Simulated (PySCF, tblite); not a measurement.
# C₅H₁₂BNO: geometry, infrared bands and NMR shifts

What infrared bands and NMR shifts should C₅H₁₂BNO (`[BH2-]1COC[N@@H+]1C1CC1`) show?

Programs: tblite 0.8.0 and PySCF 2.14.0, with density-fitted response routines of our own. Each step states its level of theory. These are calculated values for one molecule in the gas phase, unless marked as measured. Atoms are numbered from 0 throughout.

### Step 1. Starting geometry

20 atoms, charge 0, multiplicity 1; geometry from: force field or distance geometry start.

Bonds of the start (Å): B0–C1 1.59, C1–O2 1.42, O2–C3 1.41, C3–N4 1.46, N4–C5 1.48, C5–C6 1.53, C6–C7 1.53, N4–B0 1.53, C7–C5 1.54, B0–H8 1.19, B0–H9 1.19, C1–H10 1.10, C1–H11 1.12, C3–H12 1.13, C3–H13 1.11, N4–H14 1.04, C5–H15 1.11, C6–H16 1.10, C6–H17 1.12, C7–H18 1.11, C7–H19 1.11.

### Step 2. Relaxing the molecule with GFN2-xTB

What the job is given:

```
{"job": {"kind": "relax", "xc": "GFN2-xTB", "basis": "xTB"}, "charge": 0, "multiplicity": 1}
B     -1.197800    -0.805200    -0.530500
C     -2.487400    -0.419700     0.316400
O     -2.018100     0.181300     1.510500
C     -0.727500     0.670500     1.234500
N     -0.053700    -0.232300     0.299700
C      0.901100     0.511900    -0.552600
C      2.057700    -0.319700    -1.099100
C      2.304200     0.651200     0.057100
H     -1.275500    -0.312500    -1.615300
H     -1.106800    -1.988700    -0.628300
H     -3.136100     0.279900    -0.235100
H     -3.065300    -1.340000     0.581200
H     -0.160300     0.707000     2.206200
H     -0.801700     1.704700     0.849800
H      0.399200    -1.003400     0.825500
H      0.546900     1.363800    -1.162100
H      2.453200     0.030500    -2.068900
H      2.066100    -1.398500    -0.797700
H      2.837800     1.573300    -0.237400
H      2.458900     0.156500     1.043000
```

The run is started by

```
OMP_NUM_THREADS=1 python probes_run.py task.json out
```

This one command runs all jobs of the session in turn.

Standard output:

```text
step      E/eV     max force
  0    -680.29390    2.626
  1    -680.62907    1.231
  2    -680.81304    0.615
  3    -680.88106    0.509
  4    -680.92924    0.495
  5    -680.95912    0.342
  6    -680.97743    0.267
  7    -680.98876    0.263
  8    -680.99670    0.150
  9    -681.00165    0.151
 10    -681.00498    0.150
 11    -681.00779    0.144
 12    -681.01114    0.151
 13    -681.01544    0.160
 14    -681.02001    0.159
 15    -681.02398    0.137
 16    -681.02754    0.123
 17    -681.03119    0.158
 18    -681.03476    0.157
 19    -681.03767    0.121
 20    -681.03959    0.072
 21    -681.04087    0.073
 22    -681.04185    0.064
 23    -681.04256    0.054
 24    -681.04306    0.047
 25    -681.04350    0.054
 26    -681.04396    0.048
 27    -681.04442    0.049
 28    -681.04484    0.047
 29    -681.04524    0.065
 30    -681.04562    0.058
 31    -681.04596    0.040
 32    -681.04622    0.043
 33    -681.04644    0.039
 34    -681.04666    0.051
 35    -681.04688    0.041
 36    -681.04709    0.042
 37    -681.04729    0.045
 38    -681.04753    0.039
 39    -681.04783    0.042
 40    -681.04819    0.043
 41    -681.04857    0.047
 42    -681.04902    0.050
 43    -681.04957    0.061
 44    -681.05021    0.065
 45    -681.05083    0.054
 46    -681.05133    0.048
 47    -681.05182    0.044
 48    -681.05246    0.062
 49    -681.05319    0.079
 50    -681.05380    0.062
 51    -681.05416    0.037
 52    -681.05436    0.035
 53    -681.05456    0.038
 54    -681.05480    0.043
 55    -681.05504    0.035
 56    -681.05525    0.030
 57    -681.05546    0.032
 58    -681.05570    0.053
 59    -681.05598    0.058
 60    -681.05628    0.042
 61    -681.05656    0.048
 62    -681.05684    0.045
 63    -681.05717    0.052
 64    -681.05758    0.060
 65    -681.05808    0.065
 66    -681.05858    0.052
 67    -681.05900    0.054
 68    -681.05924    0.058
 69    -681.05961    0.047
 70    -681.05990    0.034
 71    -681.06016    0.026
 72    -681.06024    0.025
 73    -681.06033    0.018
 74    -681.06041    0.018
 75    -681.06048    0.022
 76    -681.06055    0.022
 77    -681.06062    0.020
 78    -681.06068    0.019
 79    -681.06073    0.019
 80    -681.06078    0.017
 81    -681.06082    0.021
 82    -681.06087    0.022
 83    -681.06092    0.020
 84    -681.06097    0.019
 85    -681.06101    0.012
 86    -681.06104    0.012
 87    -681.06107    0.012
 88    -681.06109    0.013
 89    -681.06111    0.008
```

The steps of the relaxation: (not every step is listed)

```
step  energy from step 0 (eV)  largest force (eV/Å)
   0                   0.0000                2.6264
   1                  -0.3352                1.2305
   2                  -0.5191                0.6148
   3                  -0.5872                0.5089
   4                  -0.6353                0.4955
   5                  -0.6652                0.3423
   6                  -0.6835                0.2670
   7                  -0.6949                0.2633
   8                  -0.7028                0.1500
  15                  -0.7301                0.1373
  22                  -0.7479                0.0643
  29                  -0.7513                0.0651
  36                  -0.7532                0.0418
  43                  -0.7557                0.0607
  50                  -0.7599                0.0616
  57                  -0.7616                0.0319
  64                  -0.7637                0.0603
  71                  -0.7663                0.0263
  78                  -0.7668                0.0186
  84                  -0.7671                0.0188
  85                  -0.7671                0.0121
  86                  -0.7671                0.0120
  87                  -0.7672                0.0118
  88                  -0.7672                0.0130
  89                  -0.7672                0.0077
```

Close pairs (by a distance rule), those that changed most:

```
  bond  before (Å)  after (Å)  change (Å)
 B0–N4       1.525      1.653      +0.128
 B0–C1       1.590      1.644      +0.054
C6–H17       1.120      1.079      -0.041
 N4–C5       1.481      1.440      -0.041
 O2–C3       1.408      1.370      -0.037
 C1–O2       1.417      1.453      +0.036
 C5–C7       1.536      1.501      -0.035
C7–H19       1.114      1.080      -0.034
```

The final coordinates are the input of the step that follows.

### Step 3. Harmonic vibrations with GFN2-xTB

What the job is given:

```
{"job": {"kind": "ir", "xc": "GFN2-xTB", "basis": "xTB"}, "charge": 0, "multiplicity": 1}
B     -1.336720    -0.735247    -0.696381
C     -2.512242    -0.539237     0.436152
O     -1.862703     0.043995     1.597565
C     -0.767118     0.736651     1.153040
N     -0.072614    -0.148036     0.192366
C      1.005855     0.472753    -0.531696
C      2.148231    -0.366000    -1.006935
C      2.354626     0.614299     0.111360
H     -1.457931    -0.019508    -1.638297
H     -1.083409    -1.862217    -0.972785
H     -3.315985     0.137177     0.123474
H     -2.978627    -1.457035     0.795080
H     -0.137557     1.000333     2.012073
H     -1.041843     1.652158     0.600481
H      0.277730    -0.951714     0.709474
H      0.649779     1.267759    -1.174184
H      2.572848    -0.149162    -1.973993
H      2.136984    -1.418369    -0.768932
H      2.927262     1.508087    -0.080411
H      2.488287     0.223993     1.109514
```

Standard output:

```text
mode    cm-1     km/mol
  1      69.2      1.67
  2      80.1      2.97
  3     165.4      1.59
  4     200.7     17.98
  5     293.0      2.94
  6     363.2      2.35
  7     432.1      2.00
  8     518.7      7.22
  9     596.3     15.15
 10     690.7     31.02
 11     709.9      5.33
 12     792.7      1.31
 13     843.2     15.07
 14     851.2      4.69
 15     884.1     15.28
 16     918.1      2.64
 17     952.2     35.36
 18     982.9     10.66
 19     991.8      4.81
 20    1007.1     12.53
 21    1011.8      2.16
 22    1041.4     39.29
 23    1068.7      8.67
 24    1074.4     56.01
 25    1080.9     43.68
 26    1087.7     29.48
 27    1114.0     82.80
 28    1132.9     71.57
 29    1146.5      1.92
 30    1162.4     31.15
 31    1202.5     19.75
 32    1230.2     10.12
 33    1241.6     60.47
 34    1252.5     18.75
 35    1277.9      8.55
 36    1279.2     11.00
 37    1331.7     25.94
 38    1402.0     55.62
 39    1437.7      0.97
 40    1472.3      1.63
 41    1488.6     16.09
 42    1500.0      2.30
 43    2476.6    217.49
 44    2490.4    187.58
 45    2830.8     58.02
 46    2907.5     90.88
 47    2921.2     58.80
 48    2987.6     59.31
 49    3062.5      8.38
 50    3090.0     18.62
 51    3101.4      7.04
 52    3107.5     13.94
 53    3122.9     32.34
 54    3333.1      2.06
```

Which atoms move in the most intense modes:

```
cm⁻¹  km/mol                                 atoms
1114    82.8                      C3 37 %, O2 33 %
1133    71.6  H14 19 %, N4 14 %, H11 13 %, C3 11 %
1242    60.5                      H8 35 %, H9 34 %
2477   217.5                      H8 81 %, H9 10 %
2490   187.6                      H9 82 %, H8 12 %
2908    90.9                              H10 91 %
2921    58.8                              H12 92 %
2988    59.3                              H11 91 %
```

### Step 4. Nuclear shieldings: PBE0/pcSseg-1

Settings changed since step 3:

```diff
@@ -1,2 +1,2 @@
-{"job": {"kind": "ir", "xc": "GFN2-xTB", "basis": "xTB"}, "charge": 0, "multiplicity": 1}
+{"job": {"kind": "nmr", "xc": "PBE0", "basis": "pcSseg-1"}, "charge": 0, "multiplicity": 1}
 B     -1.336720    -0.735247    -0.696381
```

Level: GIAO PBE0/pcSseg-1 NMR shielding, non-relativistic, gas phase.

Standard output:

```text
coarse grid: 16104 points
cycle   1  E = -351.9277609071  dE =  1.218e+00  |g| = 6.392e-01  |ddm| = 3.825e+00
cycle   2  E = -351.8713443725  dE =  5.642e-02  |g| = 8.789e-01  |ddm| = 1.334e+00
cycle   3  E = -352.0188529323  dE = -1.475e-01  |g| = 1.211e-01  |ddm| = 8.036e-01
cycle   4  E = -352.0218085500  dE = -2.956e-03  |g| = 3.535e-02  |ddm| = 1.342e-01
cycle   5  E = -352.0221027851  dE = -2.942e-04  |g| = 8.585e-03  |ddm| = 3.845e-02
cycle   6  E = -352.0221177177  dE = -1.493e-05  |g| = 2.528e-03  |ddm| = 8.355e-03
cycle   7  E = -352.0221191898  dE = -1.472e-06  |g| = 3.082e-04  |ddm| = 2.111e-03
final grid: 153912 points
cycle   8  E = -352.0774331502  dE = -6.091e-05  |g| = 1.278e-02  |ddm| = 4.022e-02
cycle   9  E = -352.0774041721  dE =  2.898e-05  |g| = 1.807e-02  |ddm| = 2.160e-02
cycle  10  E = -352.0774669894  dE = -6.282e-05  |g| = 1.857e-03  |ddm| = 1.297e-02
cycle  11  E = -352.0774677127  dE = -7.233e-07  |g| = 2.024e-04  |ddm| = 1.616e-03
cycle  12  E = -352.0774677204  dE = -7.609e-09  |g| = 7.405e-05  |ddm| = 2.207e-04
cycle  13  E = -352.0774677214  dE = -1.067e-09  |g| = 3.129e-05  |ddm| = 8.399e-05
cycle  14  E = -352.0774677216  dE = -2.111e-10  |g| = 5.930e-06  |ddm| = 3.278e-05
converged SCF energy = -352.0774677216

GIAO shielding tensors (ppm)
atom      isotropic    diamagn.    paramagn.     s11        s22        s33       span
  0 B      117.793     188.385     -70.591     99.219    110.506    143.655     44.436
  1 C      118.395     250.421    -132.026     68.358     98.466    188.361    120.003
  2 O      275.223     396.396    -121.173    203.637    283.104    338.927    135.290
  3 C       99.031     244.905    -145.874     61.156     98.847    137.091     75.936
  4 N      171.037     323.396    -152.359    131.813    174.652    206.645     74.832
  5 C      156.143     242.582     -86.439    121.133    134.099    213.197     92.064
  6 C      180.051     253.636     -73.585    148.617    177.223    214.312     65.695
  7 C      179.696     254.781     -75.085    147.926    176.510    214.653     66.726
  8 H       29.619      31.512      -1.892     25.925     29.438     33.495      7.570
  9 H       29.359      31.529      -2.170     25.949     28.527     33.601      7.652
 10 H       27.842      29.968      -2.126     23.696     26.307     33.523      9.827
 11 H       27.817      30.365      -2.549     23.881     25.972     33.597      9.715
 12 H       27.003      30.255      -3.252     21.860     27.928     31.220      9.360
 13 H       27.588      30.808      -3.220     22.721     28.143     31.900      9.178
 14 H       29.822      35.762      -5.940     23.714     29.324     36.429     12.714
 15 H       29.633      31.072      -1.439     22.954     28.525     37.420     14.466
 16 H       30.824      29.977       0.846     25.286     26.009     41.177     15.891
 17 H       31.088      31.663      -0.575     25.801     28.459     39.006     13.206
 18 H       31.084      30.153       0.931     25.416     26.285     41.551     16.135
 19 H       31.403      31.911      -0.508     26.126     28.821     39.261     13.135
```

Run time: 59 s. Hardware: 1 thread of Arm Neoverse N1, shared host; peak memory 0.79 GiB.

The references, computed at this level on geometries of the same kind, shield at (ppm): ¹H TMS 31.72, ¹³C TMS 186.9, ¹⁵N NH3 267.7, ¹⁷O H2O 336.1, ¹¹B BF3·OEt2 100.1. Their shielding less the atom's gives the shift. The references are single molecules in the gas phase, so shifts against H2O, NH3, PH3, H3PO4 or CFCl3 are not on the usual liquid scales and can be off by tens of ppm.

```csv
atoms,environment,σ (ppm),δ (ppm),δ scaled to CDCl3
C3,sp3 CH2 bonded to N and O,99.0,87.9,83.9
C1,sp3 CH2 bonded to B and O,118.4,68.5,65.0
C5,three-membered-ring carbon,156.1,30.8,28.1
C7,three-membered-ring carbon,179.7,7.2,5.1
C6,three-membered-ring carbon,180.1,6.9,4.8
H12,hydrogen on an sp3 CH2 bonded to N and O,27.00,4.71,4.55
H13,hydrogen on an sp3 CH2 bonded to N and O,27.59,4.13,4.00
H11,hydrogen on an sp3 CH2 bonded to B and O,27.82,3.90,3.78
H10,hydrogen on an sp3 CH2 bonded to B and O,27.84,3.87,3.76
H9,"hydrogen on a boron bonded to C, N, in a 5-membered ring",29.36,2.36,–
H8,"hydrogen on a boron bonded to C, N, in a 5-membered ring",29.62,2.10,–
H15,hydrogen on a three-membered-ring carbon,29.63,2.08,2.07
H14,hydrogen on a donor nitrogen of a Lewis adduct,29.82,1.89,–
H16,hydrogen on a three-membered-ring carbon,30.82,0.89,0.95
H18,hydrogen on a three-membered-ring carbon,31.08,0.63,0.70
H17,hydrogen on a three-membered-ring carbon,31.09,0.63,0.70
H19,hydrogen on a three-membered-ring carbon,31.40,0.31,0.40
B0,"boron bonded to C, N, 2 H, in a 5-membered ring",117.8,-17.7,–
O2,ether oxygen,275.2,60.9,–
N4,donor nitrogen of a Lewis adduct,171.0,96.7,–
```

The scaled column applies a straight-line fit of computed shieldings to shifts measured in CDCl3 (root-mean-square error 0.16 ppm for H, 1.9 ppm for C).

Charges from the same density, by scheme (e):

```
atoms  Mulliken    IAO  Hirshfeld  ESP fit
   B0      0.04  -0.24      -0.05     0.02
   C1     -0.14  -0.19      -0.08     0.05
   O2     -0.51  -0.39      -0.16    -0.40
   C3      0.28   0.06       0.06     0.09
   N4     -0.51  -0.16      -0.01    -0.40
   C5     -0.08  -0.04       0.03    -0.08
   C6     -0.18  -0.29      -0.08    -0.19
   C7     -0.20  -0.31      -0.09    -0.43
```

Mayer bond orders: B0–C1 0.92, C1–O2 0.83, O2–C3 1.03, C3–N4 0.86, N4–C5 0.91, C5–C6 0.97, C6–C7 0.96, N4–B0 0.58, C7–C5 0.96.

Ring of atoms B0, C1, O2, C3, N4: NICS(0) -7.1, NICS(1) -3.4, NICS(1)zz -4.0 ppm (means of both faces).

Ring of atoms C5, C6, C7: NICS(0) -41.8, NICS(1) -8.5, NICS(1)zz -21.0 ppm (means of both faces).

The two faces differ (NICS(1)zz -18.5 and -23.5 ppm).

In rings of three or four atoms NICS is ruled by the nearby σ bonds, so it says little on aromaticity.

### Step 5. Summary of results

```
                                   quantity                                                                       value
  strongest single infrared mode (GFN2-xTB)                                                       2477 cm⁻¹, 217 km/mol
               zero-point energy (GFN2-xTB)                                                              106.9 kcal/mol
     ¹³C shifts against TMS (PBE0/pcSseg-1)                                              87.9, 68.5, 30.8, 7.2, 6.9 ppm
      ¹H shifts against TMS (PBE0/pcSseg-1)  4.71, 4.13, 3.90, 3.87, 2.36, 2.10, 2.08, 1.89, 0.89, 0.63, 0.63, 0.31 ppm
¹¹B shifts against BF3·OEt2 (PBE0/pcSseg-1)                                                                   -17.7 ppm
     ¹⁷O shifts against H2O (PBE0/pcSseg-1)                                                                    60.9 ppm
     ¹⁵N shifts against NH3 (PBE0/pcSseg-1)                                                                    96.7 ppm
```

The optimisation took 89 steps and gained 0.767 eV; among the close pairs (by a distance rule), B0–N4 changed most, from 1.525 to 1.653 Å. All 54 modes are real, so the xTB geometry is a minimum. The strongest single mode, at 2477 cm⁻¹, moves mainly H8. Unscaled tight-binding wavenumbers are off by several per cent, some by more. Its intensities can rank the bands wrongly. At PBE0/pcSseg-1: The largest span, 135 ppm, is at O2, where the paramagnetic term is -121 ppm.
